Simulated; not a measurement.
# SiBH₄SN: geometry optimisation

Aim: relax SiBH₄SN at this level.

Method: RKS PBE-D4/def2-SVPD; program: unnamed code.

### Step 1. The starting structure

SMILES `B[Si](=N)S`, 8 atoms, charge 0, spin multiplicity 1.

Atoms are counted from 1 here; the program's logs count them from 0.

Bond lengths: B1–Si2 1.996 Å, B1–H5 1.211 Å, B1–H6 1.208 Å, Si2–N3 1.635 Å, Si2–S4 2.166 Å, N3–H7 1.027 Å, S4–H8 1.364 Å. Angles: Si2–B1–H5 121.0°, Si2–B1–H6 118.4°, H5–B1–H6 120.6°, B1–Si2–N3 119.1°, B1–Si2–S4 111.4°, N3–Si2–S4 129.5°, Si2–N3–H7 123.0°, Si2–S4–H8 95.0°.

Geometry (Å):

```xyz
8
BH4NSSi
B    -0.9042    1.5306   -0.1905
Si    0.1789   -0.1274    0.0607
N     1.6702   -0.0110    0.7215
S    -0.8831   -1.8785   -0.6444
H    -1.9868    1.4929   -0.7315
H    -0.4585    2.5757    0.2206
H     2.2821   -0.8224    0.8683
H     0.1014   -2.7598   -0.3047
```

### Step 2. Relaxation

Input file input.yaml:

```yaml
crystal:
  periodic: [false, false, false]
  atoms:
    - { symbol: B, position_ang: [-0.90425, 1.530566, -0.190512] }
    - { symbol: Si, position_ang: [0.178926, -0.127399, 0.060683] }
    - { symbol: "N", position_ang: [1.670235, -0.011047, 0.721508] }
    - { symbol: S, position_ang: [-0.883146, -1.878452, -0.644402] }
    - { symbol: H, position_ang: [-1.986777, 1.492878, -0.731475] }
    - { symbol: H, position_ang: [-0.458458, 2.575695, 0.220582] }
    - { symbol: H, position_ang: [2.282066, -0.822404, 0.868285] }
    - { symbol: H, position_ang: [0.101405, -2.759837, -0.30466] }
basis:
  gaussian: { orbitals: def2-SVPD }
hamiltonian:
  xc: pbe
  dispersion: d4
output:
  forces: true
relax:
  f_tol: 0.003
  max_steps: 120
```

Started as:

```bash
$ dft run input.yaml --threads 1 --pin off --max-ram 2560MiB --backend cpu --events-out ev --progress --plain --runs-dir out
```

The log of the run:

```text
Warning: RAYON_NUM_THREADS=1 ignored (pool sized by the plan → 1); use --threads N
The last accepted step is kept in <dir> (removed where the run ends without a failure and the disk answers)
Engine: dft, aarch64-unknown-linux-gnu
Functional definition: PBE
  parameter kappa = 0.804
  parameter beta = 0.06672455060314922
  exchange = pbe_x(kappa = kappa, mu = beta*pi^2/3)
  correlation = pbe_c(beta = beta)
1088 factors; their error is unknown
mean field evaluation 1: about -20912.0122 eV, gradient 7.3e1 eV
mean field evaluation 2: about -20793.0651 eV, gradient 1.5e2 eV
mean field evaluation 4: about -20923.7594 eV, gradient 1.7e1 eV
mean field evaluation 8: about -20924.6249 eV, gradient 2.5e-1 eV
mean field evaluation 16: about -20924.6015 eV, gradient 2.3e-3 eV
mean field -20924.60147691 eV, -768.9649210722 hartree, gradient 4.1e-5 eV, S^2 0.000000; 0 other end points of the search recorded, 0 dependent functions left out
the calculation of the forces begins
reference -20924.60153010 eV, -768.9649230267 hartree; 23, 23 occupied and 100, 100 virtual orbitals, 1088 factors
relax step   1: F+E_penalty+E_count = -20924.79369069 eV  Δ(F+E_penalty+E_count) = +0.000e0 eV  max|allowed force component| = 2.946e-2 eV/Å  Δτ_max = 0.0000 Å  (29 SCF iters, accepted)
these checks for a lower state are left out or cut short: starts, cluster_reference, orbital_swaps, neighbouring_geometries, increment
1088 factors; their error is unknown
mean field -20924.60102183 eV, -768.9649043483 hartree, gradient 7.1e-6 eV, S^2 0.000000; 0 other end points of the search recorded, 0 dependent functions left out
the calculation of the forces begins
reference -20924.60107504 eV, -768.9649063037 hartree; 23, 23 occupied and 100, 100 virtual orbitals, 1088 factors
relax step   2: F+E_penalty+E_count = -20924.79317486 eV  Δ(F+E_penalty+E_count) = +5.158e-4 eV  max|allowed force component| = 4.984e-2 eV/Å  Δτ_max = 0.0178 Å  (31 SCF iters, rejected (line search))
these checks for a lower state are left out or cut short: starts, cluster_reference, orbital_swaps, neighbouring_geometries, increment
1088 factors; their error is unknown
mean field evaluation 32: about -20924.6017 eV, gradient 2.6e-5 eV
mean field -20924.60174040 eV, -768.9649307551 hartree, gradient 2.6e-5 eV, S^2 0.000000; 0 other end points of the search recorded, 0 dependent functions left out
the calculation of the forces begins
reference -20924.60179359 eV, -768.9649327098 hartree; 23, 23 occupied and 100, 100 virtual orbitals, 1088 factors
relax step   3: F+E_penalty+E_count = -20924.79388996 eV  Δ(F+E_penalty+E_count) = -1.993e-4 eV  max|allowed force component| = 1.568e-2 eV/Å  Δτ_max = 0.0089 Å  (31 SCF iters, accepted)
these checks for a lower state are left out or cut short: starts, cluster_reference, orbital_swaps, neighbouring_geometries, increment
1088 factors; their error is unknown
mean field -20924.60174423 eV, -768.9649308959 hartree, gradient 1.5e-5 eV, S^2 0.000000; 0 other end points of the search recorded, 0 dependent functions left out
the calculation of the forces begins
reference -20924.60179742 eV, -768.9649328507 hartree; 23, 23 occupied and 100, 100 virtual orbitals, 1088 factors
relax step   4: F+E_penalty+E_count = -20924.79390641 eV  Δ(F+E_penalty+E_count) = -1.645e-5 eV  max|allowed force component| = 8.816e-3 eV/Å  Δτ_max = 0.0010 Å  (23 SCF iters, accepted)
these checks for a lower state are left out or cut short: starts, cluster_reference, orbital_swaps, neighbouring_geometries, increment
1088 factors; their error is unknown
mean field -20924.60180538 eV, -768.9649331432 hartree, gradient 2.6e-5 eV, S^2 0.000000; 0 other end points of the search recorded, 0 dependent functions left out
the calculation of the forces begins
reference -20924.60185857 eV, -768.9649350980 hartree; 23, 23 occupied and 100, 100 virtual orbitals, 1088 factors
relax step   5: F+E_penalty+E_count = -20924.79392230 eV  Δ(F+E_penalty+E_count) = -1.589e-5 eV  max|allowed force component| = 1.470e-2 eV/Å  Δτ_max = 0.0068 Å  (30 SCF iters, accepted)
these checks for a lower state are left out or cut short: starts, cluster_reference, orbital_swaps, neighbouring_geometries, increment
1088 factors; their error is unknown
mean field -20924.60183496 eV, -768.9649342303 hartree, gradient 2.6e-5 eV, S^2 0.000000; 0 other end points of the search recorded, 0 dependent functions left out
the calculation of the forces begins
reference -20924.60188816 eV, -768.9649361852 hartree; 23, 23 occupied and 100, 100 virtual orbitals, 1088 factors
relax step   6: F+E_penalty+E_count = -20924.79396760 eV  Δ(F+E_penalty+E_count) = -4.530e-5 eV  max|allowed force component| = 1.372e-2 eV/Å  Δτ_max = 0.0096 Å  (30 SCF iters, accepted)
these checks for a lower state are left out or cut short: starts, cluster_reference, orbital_swaps, neighbouring_geometries, increment
1088 factors; their error is unknown
mean field -20924.60186016 eV, -768.9649351563 hartree, gradient 2.6e-5 eV, S^2 0.000000; 0 other end points of the search recorded, 0 dependent functions left out
the calculation of the forces begins
reference -20924.60191335 eV, -768.9649371111 hartree; 23, 23 occupied and 100, 100 virtual orbitals, 1088 factors
relax step   7: F+E_penalty+E_count = -20924.79401181 eV  Δ(F+E_penalty+E_count) = -4.421e-5 eV  max|allowed force component| = 1.967e-2 eV/Å  Δτ_max = 0.0189 Å  (29 SCF iters, accepted)
these checks for a lower state are left out or cut short: starts, cluster_reference, orbital_swaps, neighbouring_geometries, increment
1088 factors; their error is unknown
mean field evaluation 64: about -20924.6019 eV, gradient 2.5e-5 eV
mean field -20924.60186377 eV, -768.9649352892 hartree, gradient 2.6e-5 eV, S^2 0.000000; 0 other end points of the search recorded, 0 dependent functions left out
the calculation of the forces begins
reference -20924.60191696 eV, -768.9649372438 hartree; 23, 23 occupied and 100, 100 virtual orbitals, 1088 factors
relax step   8: F+E_penalty+E_count = -20924.79403045 eV  Δ(F+E_penalty+E_count) = -1.864e-5 eV  max|allowed force component| = 1.228e-2 eV/Å  Δτ_max = 0.0091 Å  (30 SCF iters, accepted)
these checks for a lower state are left out or cut short: starts, cluster_reference, orbital_swaps, neighbouring_geometries, increment
1088 factors; their error is unknown
mean field -20924.60186065 eV, -768.9649351744 hartree, gradient 2.6e-5 eV, S^2 0.000000; 0 other end points of the search recorded, 0 dependent functions left out
the calculation of the forces begins
reference -20924.60191384 eV, -768.9649371290 hartree; 23, 23 occupied and 100, 100 virtual orbitals, 1088 factors
relax step   9: F+E_penalty+E_count = -20924.79403970 eV  Δ(F+E_penalty+E_count) = -9.247e-6 eV  max|allowed force component| = 2.207e-3 eV/Å  Δτ_max = 0.0066 Å  (31 SCF iters, accepted)
1088 factors; their error is unknown
mean field -20924.60186065 eV, -768.9649351744 hartree, gradient 2.6e-5 eV, S^2 0.000000; 1 other end points of the search recorded, 0 dependent functions left out
the calculation of the forces begins
reference -20924.60191384 eV, -768.9649371290 hartree; 23, 23 occupied and 100, 100 virtual orbitals, 1088 factors
Total energy: -20924.79409288 eV, -768.9719995786 hartree
Atom 0 at    -0.905500     1.530635    -0.188682 Å, force    -0.000541     0.001542     0.001090 eV/Å
Atom 1 at     0.178341    -0.126856     0.061338 Å, force     0.001083     0.000555     0.001125 eV/Å
Atom 2 at     1.663958    -0.011350     0.735321 Å, force    -0.000301    -0.000936    -0.002207 eV/Å
Atom 3 at    -0.880389    -1.878363    -0.650120 Å, force     0.002156    -0.000908     0.000527 eV/Å
Atom 4 at    -2.008991     1.485149    -0.683003 Å, force     0.002039     0.000624     0.000479 eV/Å
Atom 5 at    -0.431605     2.583844     0.166847 Å, force    -0.001640    -0.001698    -0.001127 eV/Å
Atom 6 at     2.272587    -0.823285     0.891442 Å, force    -0.001399     0.000586     0.000687 eV/Å
Atom 7 at     0.111599    -2.759774    -0.333134 Å, force    -0.001397     0.000235    -0.000575 eV/Å
Dipole moment:    -0.158618    -0.230224    -0.102414 e Å
```

Wall time 36 s (1 thread of Arm Neoverse V2, shared host); peak memory 0.15 GiB.

Relaxation path:

```
step  energy from step 1 (eV)  largest force component (eV/Å)
   1                   0.0000                          0.0295
   2                   0.0005                          0.0498
   3                  -0.0002                          0.0157
   4                  -0.0002                          0.0088
   5                  -0.0002                          0.0147
   6                  -0.0003                          0.0137
   7                  -0.0003                          0.0197
   8                  -0.0003                          0.0123
   9                  -0.0003                          0.0022
```

Bonds that changed most:

```
  bond  before (Å)  after (Å)  change (Å)
Si2–S4       2.166      2.167      +0.001
 B1–H5       1.211      1.210      -0.001
B1–Si2       1.996      1.996      -0.000
Si2–N3       1.635      1.635      +0.000
 B1–H6       1.208      1.208      +0.000
 S4–H8       1.364      1.364      -0.000
 N3–H7       1.027      1.027      -0.000
```

### Step 3. Summary of results

```
             quantity      value
        energy gained  0.0003 eV
root mean square move    0.032 Å
        dipole moment     1.43 D
```

**Reading.** Bond lengths: B1–Si2 1.996 Å, B1–H5 1.210 Å, B1–H6 1.208 Å, Si2–N3 1.635 Å, Si2–S4 2.167 Å, N3–H7 1.027 Å, S4–H8 1.364 Å. Angles: Si2–B1–H5 121.0°, Si2–B1–H6 118.3°, H5–B1–H6 120.7°, B1–Si2–N3 119.1°, B1–Si2–S4 111.4°, N3–Si2–S4 129.5°, Si2–N3–H7 123.0°, Si2–S4–H8 95.2°. No frequencies were computed here.
